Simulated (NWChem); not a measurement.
Basis-set dependence for imidazole (C$_{3}$H$_{4}$N$_{2}$)

```xyz
9

C      0.8914     0.7617     0.0000
C      0.9839    -0.6129     0.0000
N     -0.3200    -1.0584     0.0000
C     -1.1249     0.0466     0.0000
N     -0.4237     1.1565     0.0000
H      1.7070     1.4842     0.0000
H      1.8322    -1.2927     0.0000
H     -0.6227    -2.0250     0.0000
H     -2.2130    -0.0265     0.0000
```
Charge 0, spin multiplicity 1.

All runs are NWChem calculations. Structure: optimised with B3LYP/def2-SVP, a minimum by its harmonic frequencies.

Hartree-Fock energies in Ha, correlation energies in mHa.

The correlated methods keep 5 core orbitals frozen. Coupled-cluster values serve here as a point of comparison, not as the truth.

```json
[
 {"basis": "STO-3G", "functions": "29", "RHF": "-221.98530", "MP2": "-288.3", "SCS-MP2": "-294.0", "CCSD": "-337.4", "CCSD+T(CCSD)": "-345.9", "CCSD(T)": "-345.5", "CR-CCSD[T]": "-343.8", "CR-CCSD(T)": "-343.5"},
 {"basis": "def2-SVP", "functions": "90", "RHF": "-224.64750", "MP2": "-719.9", "SCS-MP2": "-698.5", "CCSD": "-744.4", "CCSD+T(CCSD)": "-775.9", "CCSD(T)": "-774.9", "CR-CCSD[T]": "-766.7", "CR-CCSD(T)": "-765.9"}
]
```

From STO-3G to def2-SVP the Hartree-Fock energy moves by -2662.2 mHa and the MP2 correlation energy by -431.6 mHa, which is 60 % of its value in the larger set.
